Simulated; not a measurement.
# Monolayer Zr2S2N (M2XT2-fcc type, a generated structure): relaxation and tunnelling images

Aim: relax monolayer Zr2S2N (M2XT2-fcc type, a generated structure), then simulate its STM images at several biases.

Computed with an electronic-structure code (DFT PBE+D3(BJ), scalar-relativistic, plane waves, PAW, unless a step's input says otherwise).

## 1. The structure to begin with

Symmetry: P-3m1, No. 164, trigonal system. The conventional cell has a = 3.245 Å, b = 3.245 Å, c = 23.394 Å, α = 90.00°, β = 90.00°, γ = 120.00°. Around Zr (site symmetry 3m) lie 3 N at 2.28 Å and 3 S at 2.66 Å. Around N (site symmetry -3m) lie 6 Zr at 2.28 Å. S (site symmetry 3m) is surrounded by 3 Zr at 2.66 Å.

Coordinates:

```
CELL_PARAMETERS angstrom
3.24470 0.00000 0.00000
-1.62235 2.80999 0.00000
0.00000 0.00000 23.39366
ATOMIC_POSITIONS crystal
Zr 0.33333 0.66667 0.55593
Zr 0.66667 0.33333 0.44407
N 0.00000 0.00000 0.50000
S 0.66667 0.33333 0.63665
S 0.33333 0.66667 0.36335
```

Free-standing sheet.

## 2. Relaxing the sheet and its cell in the plane

input.yaml reads:

```yaml
crystal:
  lattice:
    - [3.2447, 0.0, 0.0]
    - [-1.62235, 2.80999263, 0.0]
    - [0.0, 0.0, 23.3936642768]
  atoms:
    - { symbol: Zr, position: [0.33333333, 0.66666667, 0.5559289346] }
    - { symbol: Zr, position: [0.66666667, 0.33333333, 0.4440710654] }
    - { symbol: "N", position: [0.0, 0.0, 0.5] }
    - { symbol: S, position: [0.66666667, 0.33333333, 0.6366537581] }
    - { symbol: S, position: [0.33333333, 0.66666667, 0.3633462419] }
basis:
  ecutwfc: 420
  fft_grid_basis: typed
kpoints:
  mp_grid: { grid: [12, 12, 1] }
hamiltonian:
  xc: pbe
  dispersion: d3bj
scf:
  occupations: { method: gaussian, width: 0.05 }
output:
  forces: true
  eigenvalues: true
  stress: true
efield:
  axis: 3
  dipole_correction: true
  ramp_width: 0.04
relax:
  adjacent_minimum: "off"
  f_tol: 0.02
  max_steps: 60
  cell: { fix: [c, alpha, beta], stress_tol: 0.05 }
```

Run with:

```sh
$ dft run input.yaml --threads 1 --pin off --max-ram 2211MiB --backend cpu --events-out ev --progress --plain --runs-dir out
```

The program printed:

```text
Warning: RAYON_NUM_THREADS=1 ignored (pool sized by the plan → 1); use --threads N
Engine: dft, x86_64-unknown-linux-gnu
Pseudopotentials: kind: paw
Pseudopotential: Zr, paw, valence charge 12, recommended cutoff 420 eV (normal), Zr.paw
Pseudopotential: N, paw, valence charge 5, recommended cutoff 420 eV (normal), N.paw
Pseudopotential: S, paw, valence charge 6, recommended cutoff 420 eV (normal), S.paw
Functional definition: PBE
  parameter kappa = 0.804
  parameter beta = 0.06672455060314922
  exchange = pbe_x(kappa = kappa, mu = beta*pi^2/3)
  correlation = pbe_c(beta = beta)
Crystal: 5 atoms, lattice volume = 213.294 Å³
Basis set: ecut = 420 eV, 4279 PW (Γ), exchange–correlation on 48×48×320 points (8 copies of the dense FFT grid, shifted against one another)
Bands: 26, of which v1, the nominal top of the filled ones, is band 21 counted from 1 (20 counted from 0)
Symmetry: 6 space group operations
k-points: 19 of 144 (time reversal used)
Non-local potential: Zr, projectors of the file, l = 0: 3, l = 1: 2, l = 2: 2, l = 3: 2
Non-local potential: N, projectors of the file, l = 0: 2, l = 1: 2, l = 2: 1
Non-local potential: S, projectors of the file, l = 0: 2, l = 1: 2, l = 2: 2
PAW form: soft (Blöchl's): semilocal exchange-correlation on the pseudo side does not see the compensation charge
PAW one-centre angular grid: Zr, 590 points (default); XC on 64 Gauss nodes
PAW one-centre angular grid: N, 110 points (default); XC on 64 Gauss nodes
PAW one-centre angular grid: S, 110 points (default); XC on 64 Gauss nodes
Initial density: superposition of atomic densities (neutral atoms: chi_scale 0, normalization atom), corrected by the library's trained network
Initial wavefunctions: pseudopotential atomic-orbital guess
Functional: x = pbe(κ = 0.804, μ = 0.2195149727645171), c = pbe(β = 0.06672455060314922)
SCF iter   1: F=—  HF=-10564.130640 eV  |F-HF|=—  |Δ(HF+E_count)|=         —  Δρ=2.45e-3  dr2=1.99e-2  ethr=1.77e-3  p=0.000 e·Å  D=7.81e-14 V/Å  ΔV_dip=-0.00 eV  dr2_dipole=2.24e-6  V_vac-E_F(+/−)=6.26/6.26 eV  ⟨swp⟩=7.7  Hψ=2600  notcnv=0
efield: sawtooth ramp at fractional position 0.9800 (placed from the atoms, in the widest stretch of the axis that holds none; the zero of the levels goes with the place), width 0.0400; the density the first Hamiltonian is built on has a dipole p = 0.000 e·Å; the dipole correction subtracts the counter field D = 7.81e-14 V/Å, which shifts the + side's vacuum level by -0.00 eV against the − side's; the planar-averaged density in the ramp window peaks in size at 1.8e-5 e/Å³
preconditioner: auto → LDOS  [metal: Δε(μ)=0.040 eV  Ē_g=7.915 eV  σ=0.050 eV  W_gap=0.39  n_scr=14 (ndim 8)  ℏωp=12.7 eV  f_vac=0.581  D(μ)=3.84/eV (n_scr^D=12)  β→1.0]
SCF iter   2: F=—  HF=-10564.131049 eV  |F-HF|=—  |Δ(HF+E_count)|=   4.09e-4  Δρ=1.23e-3  dr2=4.00e-3  ethr=4.85e-5  p=-0.000 e·Å  D=-2.93e-5 V/Å  ΔV_dip=0.00 eV  dr2_dipole=9.81e-7  V_vac-E_F(+/−)=6.11/6.10 eV  ⟨swp⟩=2.5  Hψ=1190  notcnv=0  defer=24
SCF iter   3: F=—  HF=-10564.130741 eV  |F-HF|=—  |Δ(HF+E_count)|=   3.08e-4  Δρ=3.78e-4  dr2=9.19e-4  ethr=9.76e-6  p=-0.000 e·Å  D=-2.16e-5 V/Å  ΔV_dip=0.00 eV  dr2_dipole=2.72e-7  V_vac-E_F(+/−)=6.13/6.13 eV  ⟨swp⟩=2.7  Hψ=953  notcnv=0  defer=24
SCF iter   4: F=—  HF=-10564.130637 eV  |F-HF|=—  |Δ(HF+E_count)|=   1.04e-4  Δρ=1.41e-4  dr2=7.76e-5  ethr=2.24e-6  p=-0.000 e·Å  D=-1.13e-5 V/Å  ΔV_dip=0.00 eV  dr2_dipole=5.56e-8  V_vac-E_F(+/−)=6.11/6.11 eV  ⟨swp⟩=2.1  Hψ=618  notcnv=0  defer=24
SCF iter   5: F=—  HF=-10564.130582 eV  |F-HF|=—  |Δ(HF+E_count)|=   5.55e-5  Δρ=2.43e-5  dr2=5.28e-6  ethr=1.89e-7  p=-0.000 e·Å  D=-5.07e-6 V/Å  ΔV_dip=0.00 eV  dr2_dipole=9.67e-9  V_vac-E_F(+/−)=6.11/6.11 eV  ⟨swp⟩=2.0  Hψ=710  notcnv=0  defer=24
SCF iter   6: F=—  HF=-10564.130582 eV  |F-HF|=—  |Δ(HF+E_count)|=   5.34e-7  Δρ=6.13e-6  dr2=1.64e-7  ethr=1.29e-8  p=-0.000 e·Å  D=-1.57e-6 V/Å  ΔV_dip=0.00 eV  dr2_dipole=8.79e-10  V_vac-E_F(+/−)=6.10/6.10 eV  ⟨swp⟩=2.2  Hψ=651  notcnv=0  defer=24
SCF iter   7: F=-10564.130582 eV  HF=-10564.130582 eV  |F-HF|=9.31e-10  |Δ(HF+E_count)|=   1.55e-7  Δρ=2.18e-6  dr2=5.06e-8  ethr=2.44e-10  p=-0.000 e·Å  D=-6.71e-7 V/Å  ΔV_dip=0.00 eV  dr2_dipole=1.57e-10  V_vac-E_F(+/−)=6.10/6.10 eV  ⟨swp⟩=11.4  Hψ=2464  notcnv=0
SCF 1 converged in 7 iterations: F = -10564.130582 eV  dr2 = 5.06e-8
relax step   1: F+E_penalty+E_count = -10564.13058239 eV  Δ(F+E_penalty+E_count) = +0.000e0 eV  max|allowed force component| = 2.230e0 eV/Å  Δτ_max = 0.0000 Å  P = -0.748 GPa  Ω = 213.294 Å³  fix = [c, alpha, beta]  reactions: c -7.245 GPa  (7 SCF iters, dr2 threshold 1.00e-7 eV, accepted)
Crystal: 5 atoms, lattice volume = 218.994 Å³
Basis set: ecut = 420 eV, 4363 PW (Γ), exchange–correlation on 48×48×320 points (8 copies of the dense FFT grid, shifted against one another)
Initial density: handed on by an earlier stage of this run
Initial wavefunctions: those handed on with the density
iter 1 solved again at ethr=4.02e-4 eV; its pass at ethr=3.10e-3 eV (dr2=1.65e-1 eV) is discarded
SCF iter   1: F=—  HF=-10564.931468 eV  |F-HF|=—  |Δ(HF+E_count)|=         —  Δρ=6.85e-3  dr2=1.77e-1  ethr=4.02e-4  p=-0.000 e·Å  D=-6.71e-7 V/Å  ΔV_dip=0.00 eV  dr2_dipole=2.89e-11  V_vac-E_F(+/−)=5.84/5.84 eV  ⟨swp⟩=2.3  Hψ=3543  notcnv=0
efield: sawtooth ramp at fractional position 0.9800 (handed on by an earlier solve), width 0.0400; the density the first Hamiltonian is built on has a dipole p = -0.000 e·Å; the dipole correction subtracts the counter field D = -6.71e-7 V/Å, which shifts the + side's vacuum level by +0.00 eV against the − side's; the planar-averaged density in the ramp window peaks in size at 2.9e-7 e/Å³
preconditioner: auto → LDOS  [metal: Δε(μ)=0.016 eV  Ē_g=8.159 eV  σ=0.050 eV  W_gap=0.18  n_scr=14 (ndim 8)  ℏωp=12.5 eV  f_vac=0.602  D(μ)=2.88/eV (n_scr^D=10)  β→1.0]
SCF iter   2: F=—  HF=-10564.907210 eV  |F-HF|=—  |Δ(HF+E_count)|=   2.43e-2  Δρ=4.63e-3  dr2=1.01e-1  ethr=4.02e-4  p=-0.000 e·Å  D=-3.49e-7 V/Å  ΔV_dip=0.00 eV  dr2_dipole=1.19e-11  V_vac-E_F(+/−)=5.51/5.51 eV  ⟨swp⟩=4.4  Hψ=1233  notcnv=0  defer=1
SCF iter   3: F=—  HF=-10564.885681 eV  |F-HF|=—  |Δ(HF+E_count)|=   2.15e-2  Δρ=8.23e-4  dr2=3.31e-3  ethr=2.46e-4  p=-0.000 e·Å  D=-3.24e-7 V/Å  ΔV_dip=0.00 eV  dr2_dipole=6.73e-12  V_vac-E_F(+/−)=5.70/5.70 eV  ⟨swp⟩=2.3  Hψ=920  notcnv=0  defer=21
SCF iter   4: F=—  HF=-10564.885245 eV  |F-HF|=—  |Δ(HF+E_count)|=   4.36e-4  Δρ=2.89e-4  dr2=3.12e-4  ethr=8.08e-6  p=-0.000 e·Å  D=-2.76e-7 V/Å  ΔV_dip=0.00 eV  dr2_dipole=3.37e-12  V_vac-E_F(+/−)=5.70/5.70 eV  ⟨swp⟩=2.8  Hψ=945  notcnv=0  defer=21
SCF iter   5: F=—  HF=-10564.885057 eV  |F-HF|=—  |Δ(HF+E_count)|=   1.87e-4  Δρ=6.31e-5  dr2=1.92e-5  ethr=7.62e-7  p=-0.000 e·Å  D=-2.13e-7 V/Å  ΔV_dip=0.00 eV  dr2_dipole=4.02e-13  V_vac-E_F(+/−)=5.70/5.70 eV  ⟨swp⟩=2.1  Hψ=723  notcnv=0  defer=21
SCF iter   6: F=-10564.885062 eV  HF=-10564.885061 eV  |F-HF|=8.41e-7  |Δ(HF+E_count)|=   3.74e-6  Δρ=1.21e-5  dr2=2.84e-7  ethr=1.22e-9  p=-0.000 e·Å  D=-2.09e-7 V/Å  ΔV_dip=0.00 eV  dr2_dipole=3.95e-13  V_vac-E_F(+/−)=5.70/5.70 eV  ⟨swp⟩=11.4  Hψ=3120  notcnv=0
SCF 2 converged in 6 iterations: F = -10564.885062 eV  dr2 = 2.84e-7
relax step   2: F+E_penalty+E_count = -10564.88506197 eV  Δ(F+E_penalty+E_count) = -7.545e-1 eV  max|allowed force component| = 3.930e-1 eV/Å  Δτ_max = 0.1948 Å  P = +1.483 GPa  Ω = 218.994 Å³  energy of the carried Pulay correction = -1.606e-3 eV  fix = [c, alpha, beta]  reactions: c -2.393 GPa  (6 SCF iters, dr2 threshold 5.00e-7 eV, accepted)
Crystal: 5 atoms, lattice volume = 237.684 Å³
Basis set: ecut = 420 eV, 4627 PW (Γ), exchange–correlation on 48×48×320 points (8 copies of the dense FFT grid, shifted against one another)
iter 1 solved again at ethr=5.80e-4 eV; its pass at ethr=3.10e-3 eV (dr2=2.38e-1 eV) is discarded
SCF iter   1: F=—  HF=-10565.104695 eV  |F-HF|=—  |Δ(HF+E_count)|=         —  Δρ=8.59e-3  dr2=2.41e-1  ethr=5.80e-4  p=-0.000 e·Å  D=-2.09e-7 V/Å  ΔV_dip=0.00 eV  dr2_dipole=2.00e-12  V_vac-E_F(+/−)=5.62/5.62 eV  ⟨swp⟩=1.4  Hψ=3418  notcnv=0
efield: sawtooth ramp at fractional position 0.9800 (handed on by an earlier solve), width 0.0400; the density the first Hamiltonian is built on has a dipole p = -0.000 e·Å; the dipole correction subtracts the counter field D = -2.09e-7 V/Å, which shifts the + side's vacuum level by +0.00 eV against the − side's; the planar-averaged density in the ramp window peaks in size at 2.6e-7 e/Å³
preconditioner: auto → LDOS  [insulator: Δε(μ)=0.061 eV  Ē_g=7.982 eV  σ=0.050 eV  W_gap=0.59  n_scr=14 (ndim 8)  ℏωp=12.0 eV  f_vac=0.624  D(μ)=2.45/eV (n_scr^D=10)  ε∞_Penn≈3.3  β→1.0]
SCF iter   2: F=—  HF=-10565.065352 eV  |F-HF|=—  |Δ(HF+E_count)|=   3.93e-2  Δρ=3.19e-3  dr2=2.08e-2  ethr=5.80e-4  p=-0.000 e·Å  D=-2.32e-6 V/Å  ΔV_dip=0.00 eV  dr2_dipole=2.76e-10  V_vac-E_F(+/−)=5.93/5.93 eV  ⟨swp⟩=2.3  Hψ=824  notcnv=0
SCF iter   3: F=—  HF=-10565.061710 eV  |F-HF|=—  |Δ(HF+E_count)|=   3.64e-3  Δρ=8.23e-4  dr2=2.67e-3  ethr=5.07e-5  p=0.000 e·Å  D=3.20e-8 V/Å  ΔV_dip=-0.00 eV  dr2_dipole=7.73e-13  V_vac-E_F(+/−)=5.90/5.90 eV  ⟨swp⟩=2.2  Hψ=855  notcnv=0
SCF iter   4: F=—  HF=-10565.061293 eV  |F-HF|=—  |Δ(HF+E_count)|=   4.18e-4  Δρ=1.50e-4  dr2=2.39e-4  ethr=6.51e-6  p=-0.000 e·Å  D=-1.30e-7 V/Å  ΔV_dip=0.00 eV  dr2_dipole=1.68e-12  V_vac-E_F(+/−)=5.92/5.92 eV  ⟨swp⟩=2.0  Hψ=712  notcnv=0
SCF iter   5: F=—  HF=-10565.061121 eV  |F-HF|=—  |Δ(HF+E_count)|=   1.72e-4  Δρ=5.18e-5  dr2=1.23e-5  ethr=5.83e-7  p=0.000 e·Å  D=1.27e-7 V/Å  ΔV_dip=-0.00 eV  dr2_dipole=8.77e-14  V_vac-E_F(+/−)=5.92/5.92 eV  ⟨swp⟩=2.4  Hψ=712  notcnv=0
SCF iter   6: F=—  HF=-10565.061120 eV  |F-HF|=—  |Δ(HF+E_count)|=   4.18e-7  Δρ=1.87e-5  dr2=1.86e-6  ethr=3.00e-8  p=0.000 e·Å  D=4.83e-8 V/Å  ΔV_dip=-0.00 eV  dr2_dipole=2.07e-14  V_vac-E_F(+/−)=5.92/5.92 eV  ⟨swp⟩=2.9  Hψ=1026  notcnv=0
SCF iter   7: F=-10565.061122 eV  HF=-10565.061121 eV  |F-HF|=1.95e-7  |Δ(HF+E_count)|=   1.20e-6  Δρ=4.11e-6  dr2=4.55e-8  ethr=1.22e-9  p=0.000 e·Å  D=7.86e-8 V/Å  ΔV_dip=-0.00 eV  dr2_dipole=1.21e-14  V_vac-E_F(+/−)=5.92/5.92 eV  ⟨swp⟩=8.7  Hψ=2416  notcnv=0
SCF 3 converged in 7 iterations: F = -10565.061122 eV  dr2 = 4.55e-8
relax step   3: F+E_penalty+E_count = -10565.06112168 eV  Δ(F+E_penalty+E_count) = -1.761e-1 eV  max|allowed force component| = 1.006e0 eV/Å  Δτ_max = 0.1924 Å  P = +0.320 GPa  Ω = 237.684 Å³  energy of the carried Pulay correction = -6.586e-3 eV  fix = [c, alpha, beta]  reactions: c +1.382 GPa  (7 SCF iters, dr2 threshold 5.00e-7 eV, accepted)
[... 15 lines left out ...]
relax step   4: F+E_penalty+E_count = -10565.09907634 eV  Δ(F+E_penalty+E_count) = -3.795e-2 eV  max|allowed force component| = 4.362e-1 eV/Å  Δτ_max = 0.0812 Å  P = -0.818 GPa  Ω = 238.356 Å³  energy of the carried Pulay correction = -6.758e-3 eV  fix = [c, alpha, beta]  reactions: c -0.752 GPa  (8 SCF iters, dr2 threshold 5.00e-7 eV, accepted)
[... 16 lines left out ...]
relax step   5: F+E_penalty+E_count = -10565.11798032 eV  Δ(F+E_penalty+E_count) = -1.890e-2 eV  max|allowed force component| = 8.078e-2 eV/Å  Δτ_max = 0.0283 Å  P = +0.020 GPa  Ω = 235.446 Å³  energy of the carried Pulay correction = -6.012e-3 eV  fix = [c, alpha, beta]  reactions: c +0.140 GPa  (8 SCF iters, dr2 threshold 5.00e-7 eV, accepted)
[... 10 lines left out ...]
relax step   6: F+E_penalty+E_count = -10565.11865806 eV  Δ(F+E_penalty+E_count) = -6.777e-4 eV  max|allowed force component| = 5.810e-3 eV/Å  Δτ_max = 0.0075 Å  P = -0.026 GPa  Ω = 235.083 Å³  energy of the carried Pulay correction = -5.918e-3 eV  fix = [c, alpha, beta]  reactions: c -0.052 GPa  (5 SCF iters, dr2 threshold 4.08e-7 eV, accepted)
[... 12 lines left out ...]
relax step   7: F+E_penalty+E_count = -10565.12927683 eV  Δ(F+E_penalty+E_count) = -1.062e-2 eV  max|allowed force component| = 6.906e-3 eV/Å  Δτ_max = 0.0000 Å  P = +0.034 GPa  Ω = 235.083 Å³  fix = [c, alpha, beta]  reactions: c -0.020 GPa  stress off target by 6.11e-2 GPa on what of the cell is left free  SCF on the basis re-selected at this cell (its energy is not comparable with the rows above)  (7 SCF iters)
[... 11 lines left out ...]
relax step   8: F+E_penalty+E_count = -10565.12926659 eV  Δ(F+E_penalty+E_count) = +1.025e-5 eV  max|allowed force component| = 1.687e-4 eV/Å  Δτ_max = 0.0018 Å  P = +0.001 GPa  Ω = 235.377 Å³  energy of the carried Pulay correction = -7.977e-5 eV  fix = [c, alpha, beta]  reactions: c -0.006 GPa  (5 SCF iters, dr2 threshold 9.32e-9 eV, accepted)
iter 1 solved again at ethr=1.41e-7 eV; its pass at ethr=3.10e-3 eV (dr2=5.77e-5 eV) is discarded
SCF iter   1: F=—  HF=-10565.129551 eV  |F-HF|=—  |Δ(HF+E_count)|=         —  Δρ=2.67e-6  dr2=2.87e-9  ethr=1.41e-7  p=-0.000 e·Å  D=-3.19e-9 V/Å  ΔV_dip=0.00 eV  dr2_dipole=8.58e-14  V_vac-E_F(+/−)=5.77/5.77 eV  ⟨swp⟩=4.6  Hψ=4448  notcnv=0
efield: sawtooth ramp at fractional position 0.9800 (handed on by an earlier solve), width 0.0400; the density the first Hamiltonian is built on has a dipole p = -0.000 e·Å; the dipole correction subtracts the counter field D = -3.19e-9 V/Å, which shifts the + side's vacuum level by +0.00 eV against the − side's; the planar-averaged density in the ramp window peaks in size at 1.4e-7 e/Å³
eigensolver tolerance schedule: the retry pair's looser diagonalisation over-reported the residual by 20102.44 of it (diagonalisation noise at 10.45 of the residual, at the tolerance the schedule requests for it); recorded, not acted on — ethr = c·dr2/N_el stays at c = 1.0e-1
SCF iter   2: F=—  HF=-10565.129336 eV  |F-HF|=—  |Δ(HF+E_count)|=   2.15e-4  Δρ=1.06e-6  dr2=1.89e-9  ethr=7.00e-12  p=-0.000 e·Å  D=-4.58e-8 V/Å  ΔV_dip=0.00 eV  dr2_dipole=5.56e-14  V_vac-E_F(+/−)=5.77/5.77 eV  ⟨swp⟩=4.1  Hψ=1502  notcnv=0
SCF iter   3: F=—  HF=-10565.129336 eV  |F-HF|=—  |Δ(HF+E_count)|=   6.53e-8  Δρ=3.00e-7  dr2=1.59e-10  ethr=4.61e-12  p=-0.000 e·Å  D=-9.98e-9 V/Å  ΔV_dip=0.00 eV  dr2_dipole=3.74e-14  V_vac-E_F(+/−)=5.77/5.77 eV  ⟨swp⟩=2.0  Hψ=715  notcnv=0
SCF iter   4: F=-10565.129336 eV  HF=-10565.129336 eV  |F-HF|=9.22e-10  |Δ(HF+E_count)|=   6.83e-8  Δρ=9.39e-8  dr2=2.78e-11  ethr=1.00e-12  p=-0.000 e·Å  D=-2.27e-8 V/Å  ΔV_dip=0.00 eV  dr2_dipole=3.42e-14  V_vac-E_F(+/−)=5.77/5.77 eV  ⟨swp⟩=8.7  Hψ=2410  notcnv=0
SCF 9 converged in 4 iterations: F = -10565.129336 eV  dr2 = 2.78e-11
relax step   9: F+E_penalty+E_count = -10565.12933573 eV  Δ(F+E_penalty+E_count) = -6.914e-5 eV  max|allowed force component| = 1.522e-4 eV/Å  Δτ_max = 0.0000 Å  P = +0.001 GPa  Ω = 235.377 Å³  fix = [c, alpha, beta]  reactions: c -0.006 GPa  stress off target by 4.63e-3 GPa on what of the cell is left free  SCF on the basis re-selected at this cell (its energy is not comparable with the rows above)  (4 SCF iters)
basis re-selected at this cell: Δ(F+E_penalty+E_count) = -6.914e-5 eV, ΔP = +0.000 GPa vs the last step (what re-selecting the basis moved, of the pressure what is left beyond the Pulay correction that the steps carried, after the strain that the cell walked since its last selection, with what the two solves' SCF thresholds leave and, on support functions, any second-order correction that the steps lacked; it is no measure of the basis error at this ecutwfc). This SCF's stress stands 4.63e-3 GPa from its target on what of the cell is left free (relax.cell.stress_tol is 5.00e-2 GPa) and its largest allowed force component is 1.52e-4 eV/Å (relax.f_tol is 2.00e-2 eV/Å): within both
SCF converged after 4 iterations
Free energy (F): -10565.129336 eV
Harris-Foulkes:  -10565.129336 eV  (|F-HF|=9.22e-10)
Internal energy: -10565.125743 eV  (E = F + TS)
E sigma→0 (E₀):  -10565.127539 eV
Entropy (-TS):   -0.003593 eV (-0.719 meV/atom)
Fermi energy:    0.425656 eV
Dipole field:    D = 0.000000 V/Å  (p = 0.000000 e·Å, saw-weighted, corrected)
Work function:   Φ+ = 5.7672 eV   Φ− = 5.7672 eV
Levels:          The Fermi level and band energies are counted from a zero that moves with the ramp; work functions are not
--- Per-component energies (eV) ---
  E_band       = -646.245558
  E_kinetic    = 1014.208045
  E_local      = -32014.685960  (includes V_loc(G=0)·N_el)
  E_nonlocal   = 258.467961
  E_hartree    = 15460.641677
  E_xc         = -581.328183
  E_vxc        = -637.964013  (∫ρ·V_xc dr)
  E_paw        = -7234.274332  (= ΣΔE_a)
  E_vpaw       = -187.555666  (= ΣTr[D̂ρ^β])
  E_aug_tail   = 0.000139  (compensation charges beyond the density's cutoff)
  E_efield     = 0.000000  (sawtooth field / dipole correction)
  E_vefield    = 0.000000  (∫n·V_field dr)
  E_ewald      = 12533.424584
  E_disp       = -1.579674  (pairwise vdW)
  E_smearing   = -0.003593  (= −TS)
  E_closure    = 0.000000  (closes the sum)
  Σ components = -10565.129336   (vs F -10565.129336, Δ=0.00e0)
--- Forces (eV/Å), atoms counted from 1 ---
  atom   1  Zr     0.00000000     0.00000000    -0.00015196
  atom   2  Zr     0.00000000    -0.00000000     0.00015212
  atom   3  N     -0.00000000     0.00000000    -0.00000008
  atom   4  S      0.00000000    -0.00000000     0.00014985
  atom   5  S      0.00000000     0.00000000    -0.00015009
  max |Σ_I F_I| component: 1.60e-7 eV/Å
--- Stress (GPa, compression-positive) ---
        0.004632       0.000000      -0.000000
        0.000000       0.004632      -0.000000
       -0.000000      -0.000000      -0.005626
  P = ⅓ Tr σ = 0.0012 GPa (0.012 kbar)
--- Band table (eV; the first three rows and the last of 19) ---
  k-point 0: bands = ["-48.7792", "-48.7102", "-27.1682", "-26.6584", "-26.6346", "-26.6346", "-26.5740", "-26.5740", "-14.4972", "-12.3459", "-12.0590", "-5.4831", "-4.1346", "-4.1346", "-3.1445", "-1.4838", "-1.3427", "-1.3427", "-0.2152", "-0.2152", "0.9101", "0.9101", "1.3324", "2.3470", "2.7316", "2.7316"]
  k-point 1: bands = ["-48.7748", "-48.7079", "-27.1559", "-26.7071", "-26.6466", "-26.6244", "-26.6058", "-26.5775", "-14.4396", "-12.2928", "-12.0585", "-5.3650", "-4.2983", "-4.0993", "-2.8957", "-2.1282", "-1.3404", "-0.9412", "-0.8069", "-0.4885", "0.8500", "1.2188", "1.4771", "2.5211", "2.7096", "2.8230"]
  k-point 2: bands = ["-48.7627", "-48.7019", "-27.1246", "-26.8117", "-26.6968", "-26.6772", "-26.6149", "-26.5889", "-14.3007", "-12.1491", "-12.0302", "-5.0548", "-4.5117", "-4.0212", "-2.8662", "-2.4765", "-1.7792", "-1.3864", "-0.9710", "-0.8381", "0.3983", "1.6886", "1.8492", "2.5342", "3.1233", "3.1928"]
  k-point 18: bands = ["-48.6885", "-48.6885", "-27.0929", "-27.0445", "-27.0445", "-26.8563", "-26.6906", "-26.6906", "-13.9747", "-11.3892", "-11.3892", "-4.6936", "-4.6936", "-3.8486", "-3.7299", "-3.4602", "-2.4837", "-2.4837", "-2.2669", "-2.2669", "1.8239", "1.8239", "2.2896", "3.8502", "3.8502", "4.0248"]
--- Relaxed structure (7 steps of the walk, 7 accepted, 2 SCFs on fresh bases) ---
  F+E_penalty+E_count = -10565.12933573 eV   max|allowed force component| = 1.522e-4 eV/Å   (the final SCF, on the basis selected at the relaxed cell)
  cell:  # Å, volume = 235.3768 Å³
    - [3.4085320913258523, -2.23124756571302e-33, 7.0869994465686805e-81]
    - [-1.7042660456629262, 2.9518753807026887, -1.030049838681091e-80]
    - [5.109590585072454e-80, -5.625315761741368e-80, 23.3936642768]
  atoms:
    - { symbol: Zr, position: [0.3333333333333333, 0.6666666666666666, 0.554988121321582] }
    - { symbol: Zr, position: [0.6666666666666666, 0.3333333333333333, 0.4450118787496616] }
    - { symbol: N, position: [1.3316367060230322e-25, 3.804665326558593e-26, 0.5000000001234912] }
    - { symbol: S, position: [0.6666666666666666, 0.3333333333333333, 0.6223479197638456] }
    - { symbol: S, position: [0.3333333333333333, 0.6666666666666666, 0.37765208004141954] }
```

Run time: 97 s. Hardware: 1 thread of Intel Xeon Platinum 8488C (Sapphire Rapids), shared host; peak memory 0.51 GiB.

Step by step:

| step | E - E(step 1) (eV/cell) | largest force component (eV/Å) |
| --- | --- | --- |
| 1 | 0.0000 | 2.2298 |
| 2 | -0.7545 | 0.3930 |
| 3 | -0.9305 | 1.0056 |
| 4 | -0.9685 | 0.4362 |
| 5 | -0.9874 | 0.0808 |
| 6 | -0.9881 | 0.0058 |
| 7 | -0.9987 | 0.0069 |
| 8 | -0.9987 | 0.0002 |
| 9 | -0.9988 | 0.0002 |

Step 1 is the start. Steps 7, 9 each repeat the geometry before them on a plane-wave basis chosen anew, so the energy can jump there without any move.

|  | before | after | change |
| --- | --- | --- | --- |
| a (Å) | 3.245 | 3.409 | +5.0 % |
| b (Å) | 3.245 | 3.409 | +5.0 % |
| γ (°) | 120.00 | 120.00 | +0.0 % |
| thickness between outer atoms (Å) | 6.394 | 5.724 | -10.5 % |

The cell repeats along c, and a dipole correction in the vacuum removes the field between the copies.

From the log: work function 5.77 eV.

## 3. The cell for the images

Clean surface before relaxation. Layers, bottom to top:

| plane | atoms per cell | height over the lowest (Å) |
| --- | --- | --- |
| 1 | S | 0.00 |
| 2 | Zr | 1.58 |
| 3 | N | 2.86 |
| 4 | Zr | 4.15 |
| 5 | S | 5.72 |

(Continued in part 2 of 2.)
